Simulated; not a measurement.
# Al2InSb3: further runs on a relaxed guess, part 2 of 4

This session takes a relaxed cell of Al2InSb3 and sets out to see whether it has a gap, which orbitals make up the states near it and how charge is shared, tighten the relaxation and test it by its phonons.

DFT PBE, scalar-relativistic, plane waves, PAW. The steps go on from the part before.

## 3. Changing settings: dr2_threshold 1.0e-11

The input, input.yaml:

```yaml
crystal:
  lattice:
    - [4.480617454, -2.89e-08, 0.0]
    - [-2.240308702, 3.8803285543, 0.0]
    - [0.0, 0.0, 22.1742448]
  atoms:
    - { symbol: Al, position: [0.0, 0.0, 0.500111] }
    - { symbol: Al, position: [0.6666666667, 0.3333333333, 0.999731] }
    - { symbol: Al, position: [0.6666666667, 0.3333333333, 0.338405] }
    - { symbol: Al, position: [0.6666666667, 0.3333333333, 0.661426] }
    - { symbol: In, position: [0.0, 0.0, 0.170383] }
    - { symbol: In, position: [0.0, 0.0, 0.831946] }
    - { symbol: Sb, position: [0.0, 0.0, 0.299609] }
    - { symbol: Sb, position: [0.0, 0.0, 0.622329] }
    - { symbol: Sb, position: [0.0, 0.0, 0.961188] }
    - { symbol: Sb, position: [0.6666666667, 0.3333333333, 0.121384] }
    - { symbol: Sb, position: [0.6666666667, 0.3333333333, 0.460715] }
    - { symbol: Sb, position: [0.6666666667, 0.3333333333, 0.782972] }
basis:
  ecutwfc: 420
kpoints:
  mp_grid: { grid: [12, 12, 2] }
hamiltonian:
  xc: pbe
scf:
  occupations: { method: gaussian, width: 0.02 }
  convergence: { dr2_threshold: 1.0e-11 }
output:
  forces: true
  eigenvalues: true
  stress: true
```

On the command line:

```bash
> dft run input.yaml --threads 4 --pin off --max-ram 8192MiB --backend cpu --events-out ev --progress --plain --runs-dir out
```

Standard output, cut to the lines that bear on the results:

```text
Warning: RAYON_NUM_THREADS=4 ignored (pool sized by the plan → 4); use --threads N
[...]
Pseudopotentials: kind: paw
Pseudopotential: Al, paw, valence charge 3, recommended cutoff 420 eV (normal), Al.paw
Pseudopotential: In, paw, valence charge 13, recommended cutoff 420 eV (normal), In.paw
Pseudopotential: Sb, paw, valence charge 15, recommended cutoff 420 eV (normal), Sb.paw
Functional definition: PBE
[...]
Crystal: 12 atoms, lattice volume = 385.527 Å³
[...]
  atom   5  In     0.00000000     0.00000000     0.00119864
  atom   6  In    -0.00000000     0.00000000     0.00118581
  atom   7  Sb     0.00000000     0.00000000    -0.00118447
  atom   8  Sb     0.00000000     0.00000000    -0.00122907
[...]
--- Stress (GPa, compression-positive) ---
       -0.007257       0.000000       0.000000
        0.000000      -0.007257      -0.000000
        0.000000      -0.000000       0.003082
  P = ⅓ Tr σ = -0.0038 GPa (-0.038 kbar)
--- Band table (eV; the first three rows and the last of 38) ---
[...]
```

Wall time 19 s (4 threads of Intel Xeon 6975P-C (Granite Rapids), shared host); peak memory 1.4 GiB.

```csv
run,ending,energy change,pressure (GPa),gap (eV),force (eV/Å),cycles,time
step 2,converged,0,0.0,0.42,0.00,10,98 s
variant,converged,0.0 meV/atom,0.0,0.42,0.00,14,19 s
```

The changed convergence setting doesn't alter the result here (within 0.5 meV/atom).

(Continued in part 3 of 4.)
